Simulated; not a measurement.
# Nb2Si: the cost of one run

Computed with an electronic-structure code (DFT PBE, scalar-relativistic, plane waves, PAW, unless a step's input says otherwise).

1 further run of the same task is left out (set aside as unsound or not needed).

## (1) The structure to begin with

The structure is trigonal, space group P-3m1 (No. 164). The conventional cell has a = 3.137 Å, b = 3.137 Å, c = 4.988 Å, α = 90.00°, β = 90.00°, γ = 120.00°. Around Nb (site symmetry 3m) lie 3 C at 2.20 Å. C (site symmetry -3m) is surrounded by 6 Nb at 2.20 Å.

As a file:

```cif
data_structure
_symmetry_space_group_name_H-M 'P 1'
_symmetry_Int_Tables_number 1
_cell_length_a 3.1374
_cell_length_b 3.1374
_cell_length_c 4.9884
_cell_angle_alpha 90.000
_cell_angle_beta 90.000
_cell_angle_gamma 120.000
_cell_volume 42.52
loop_
_atom_site_label
_atom_site_type_symbol
_atom_site_fract_x
_atom_site_fract_y
_atom_site_fract_z
_atom_site_occupancy
Nb1 Nb 0.66667 0.33333 0.75041 1
Nb2 Nb 0.33333 0.66667 0.24959 1
C1 C 0.00000 0.00000 0.00000 1
```

It goes back to an entry of the Materials Project, which need not be the stable form.

It is the result of an earlier relaxation at this level (volume 14.17 Å³/atom; gap on the mesh: none (metal)).

## (2) The substitution C → Si

The start of Nb2Si: fractional positions of relaxed Nb2C, cell scaled by 1.058, a guess from tabulated radii.

## (3) Quick check of gap, pressure and forces (Nb2Si)

Input file input.yaml:

```yaml
crystal:
  lattice:
    - [3.319446788, 0.0, 0.0]
    - [-1.659723394, 2.8747252449, 0.0]
    - [0.0, 0.0, 5.2779649209]
  atoms:
    - { symbol: Nb, position: [0.6666666667, 0.3333333333, 0.7504118684] }
    - { symbol: Nb, position: [0.3333333333, 0.6666666667, 0.2495881316] }
    - { symbol: Si, position: [0.0, 0.0, 0.0] }
basis:
  ecutwfc: 420
kpoints:
  mp_grid: { grid: [6, 6, 4] }
hamiltonian:
  xc: pbe
scf:
  occupations: { method: gaussian, width: 0.1 }
output:
  forces: true
  stress: true
  eigenvalues: true
```

Q: Estimate wall time and peak memory on 1 thread of an Arm CPU, shared host.

About 1.2 s, with a peak of 0.3 GiB.
